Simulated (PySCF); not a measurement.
**One shape, several levels: PbSe (SMILES [Se][Pb])**

Aim: a comparison of 6 runs (HF/def2-SVP, PBE0/def2-SVP, B3LYP/def2-SVPD, TPSSh/def2-TZVP, r2SCAN/def2-TZVP, MP2/def2-TZVP) of PbSe. 

The calculation is run with PySCF 2.14.0.

1 further run of the same task is left out (set aside as unsound or not needed).

### 1 Starting point

PbSe: 2 atoms, total charge 0, spin state singlet. As SMILES, `[Se][Pb]`. Geometry: relaxed at PBE0-D4/def2-TZVP.

Bond lengths: Se1–Pb2 2.402 Å.

### 2 Energy and gradient at HF/def2-SVP (core potential) (run 1)

Contents of input.py:

```python
# PbSe
from pyscf import gto, scf

mol = gto.M(
    atom='Se 0.000000 -0.000000 -0.004980; Pb -0.000000 0.000000 2.397170',
    ecp={'Pb': 'def2-svp'},
    basis='def2-svp',
    max_memory=1860,
    spin=0,
    verbose=3,
)

hf = scf.RHF(mol)
hf.conv_tol = 1e-10
hf.kernel()
if not hf.converged:
    hf = hf.newton().run(hf.mo_coeff, hf.mo_occ)

etot = hf.e_tot
print('E = %.10f Eh' % etot)
grad = hf.nuc_grad_method().kernel()
hf.analyze()
```

Launch:

```bash
$ OMP_NUM_THREADS=1 python input.py
```

Output:

```text
converged SCF energy = -2591.42996577839
[... 14 lines left out ...]
MO #8   energy= -6.58644450990978  occ= 2
[... 9 lines left out ...]
MO #18  energy= -2.57287781815324  occ= 2
[... 9 lines left out ...]
MO #28  energy= -0.317792631382458 occ= 2
[... 9 lines left out ...]
MO #38  energy= 0.466869608205357  occ= 0
[... 9 lines left out ...]
MO #48  energy= 0.892517704532791  occ= 0
[... 9 lines left out ...]
MO #58  energy= 56.5472389117179   occ= 0
[... 3 lines left out ...]
Dipole moment(X, Y, Z, Debye): -0.00000,  0.00000,  4.53373
```

Wall time 8.1 s (1 thread of Intel Xeon at 2.50GHz (Skylake/Cascade Lake), shared host); peak memory 0.13 GiB.

### 3 Energy and forces at PBE0/def2-SVP (core potential) (run 2)

Contents of calc.py:

```python
from pyscf import gto, dft

molecule = gto.Mole()
molecule.atom = [
    ('Se', (0.000000, -0.000000, -0.004980)),
    ('Pb', (-0.000000, 0.000000, 2.397170)),
]
molecule.basis = 'def2-svp'
molecule.ecp = {'Pb': 'def2-svp'}
molecule.verbose = 4
molecule.max_memory = 1860
molecule.build()

calc0 = dft.RKS(molecule)
calc0.xc = 'pbe0'
calc0.conv_tol = 1e-10
calc0.grids.level = 5
calc0.kernel()
if not calc0.converged:
    calc0 = calc0.newton().run(calc0.mo_coeff, calc0.mo_occ)

e_tot = calc0.e_tot
print('E(%s) = %.9f' % ('PBE0', e_tot))
grad = calc0.nuc_grad_method().kernel()
dip = calc0.dip_moment()
pop, q = calc0.mulliken_pop()
```

Launch:

```bash
$ OMP_NUM_THREADS=1 python calc.py
```

Output:

```text
PySCF version 2.14.0

[... 73 lines left out ...]
converged SCF energy = -2593.89891600117
[... 10 lines left out ...]
Dipole moment(X, Y, Z, Debye):  0.00000, -0.00000,  3.61961
[... 61 lines left out ...]
charge of    1Pb =      0.34921
```

Wall time 15 s (1 thread of Intel Xeon at 2.50GHz (Skylake/Cascade Lake), shared host); peak memory 0.58 GiB.

Run 3 isn't shown in full; the table further down has it.

### 4 Energy and forces at TPSSh/def2-TZVP (core potential) (run 4)

Contents of input.xyz:

```xyz
2
PbSe
Se     0.000000     0.000000    -0.004980
Pb     0.000000     0.000000     2.397170
```

Contents of calc.py:

```python
# PbSe
from pyscf import gto, dft

mol = gto.M(
    atom='input.xyz',
    basis='def2-tzvp',
    max_memory=1860,
    spin=0,
    charge=0,
    ecp={'Pb': 'def2-svp'},
    verbose=3,
)

ks = dft.RKS(mol)
ks.xc = 'tpssh'
ks.conv_tol = 1e-10
ks.grids.level = 5
ks.kernel()
if not ks.converged:
    ks = ks.newton().run(ks.mo_coeff, ks.mo_occ)

e_tot = ks.e_tot
print('E = %.10f Eh' % e_tot)
grad = ks.nuc_grad_method().kernel()
ks.analyze()
```

Launch:

```bash
$ OMP_NUM_THREADS=1 python calc.py
```

Output:

```text
converged SCF energy = -2594.35797575642
[... 19 lines left out ...]
MO #13  energy= -3.29327856589599  occ= 2
[... 16 lines left out ...]
MO #30  energy= -0.10186143454905  occ= 0
[... 16 lines left out ...]
MO #47  energy= 0.396406391282985  occ= 0
[... 16 lines left out ...]
MO #64  energy= 1.0117501028758    occ= 0
[... 16 lines left out ...]
MO #81  energy= 2.02281869641914   occ= 0
[... 16 lines left out ...]
MO #98  energy= 124.852160952685   occ= 0
[... 3 lines left out ...]
Dipole moment(X, Y, Z, Debye):  0.00000,  0.00000,  3.83483
```

It took 64 s on 1 thread of Intel Xeon at 2.50GHz (Skylake/Cascade Lake), shared host; peak memory 0.96 GiB.

Run 5 isn't shown in full; the table further down has it.

### 5 Energy and forces at MP2/def2-TZVP (core potential) (run 6)

Contents of input.py:

```python
from pyscf import gto, mp

molecule = gto.M(
    atom='Se 0.000000 -0.000000 -0.004980; Pb -0.000000 0.000000 2.397170',
    ecp={'Pb': 'def2-svp'},
    basis='def2-tzvp',
    max_memory=1860,
    verbose=4,
)

myscf = molecule.RHF()
myscf.conv_tol = 1e-10
myscf.kernel()
if not myscf.converged:
    myscf = myscf.newton().run(myscf.mo_coeff, myscf.mo_occ)

pt = mp.MP2(myscf, frozen=13).run()
e_tot = pt.e_tot
print('E(%s) = %.9f' % ('MP2', e_tot))
grad = pt.nuc_grad_method().kernel()
dip = myscf.dip_moment()
pop, q = myscf.mulliken_pop()
```

Launch:

```bash
$ OMP_NUM_THREADS=1 python input.py
```

Output:

```text
PySCF version 2.14.0

[... 60 lines left out ...]
converged SCF energy = -2591.73418878674
[... 14 lines left out ...]
Dipole moment(X, Y, Z, Debye):  0.00000, -0.00000,  4.82909
[... 101 lines left out ...]
charge of    1Pb =      0.59542
```

Wall time 60 s (1 thread of Intel Xeon at 2.50GHz (Skylake/Cascade Lake), shared host); peak memory 1.5 GiB.

### 6 Overview of the runs

```
run                              level  integration grid  frozen core orbitals   energy (Eh)  dipole moment (D) of the reference  HOMO energy (eV)  LUMO energy (eV)  wall time
  1       HF/def2-SVP (core potential)                 –                     –  -2591.429966                                4.53             -8.65              0.17      8.1 s
  2     PBE0/def2-SVP (core potential)                 5                     –  -2593.898916                                3.62             -6.72             -2.39       15 s
  3   B3LYP/def2-SVPD (core potential)                 5                     –  -2594.291690                                3.74             -6.63             -2.72       31 s
  4   TPSSh/def2-TZVP (core potential)                 5                     –  -2594.357976                                3.83             -6.24             -2.77       64 s
  5  r2SCAN/def2-TZVP (core potential)                 5                     –  -2594.563977                                3.76             -6.08             -3.00       77 s
  6     MP2/def2-TZVP (core potential)                 –                    13  -2592.389528                                4.83             -8.70             -0.02       60 s
```

### 7 Results

| quantity | value |
| --- | --- |
| run 6: total energy | -2592.38953 Eh |
| run 6: dipole moment (Hartree–Fock density) | 4.83 D |
| run 6: HOMO energy (Hartree–Fock orbitals) | -8.70 eV |
| run 6: LUMO energy (Hartree–Fock orbitals) | -0.02 eV |
| run 6: HOMO–LUMO gap (Hartree–Fock orbitals) | 8.68 eV |
| run 6: correlation energy (13 core orbitals frozen) | -655.3 mEh |
| run 6: largest force on an atom | 0.056 eV/Å |

Over runs 1, 2, 3, 4, 5 the dipole moment (its size) runs from 3.62 D (PBE0/def2-SVP) to 4.53 D (HF/def2-SVP). Over runs 1, 2, 3, 4, 5 the HOMO–LUMO gap runs from 3.08 eV (r2SCAN/def2-TZVP) to 8.82 eV (HF/def2-SVP). The two ends differ in method and basis. Totals of different functionals can't be ranked against each other. All runs together took 4.3 min, the longest 77 s.
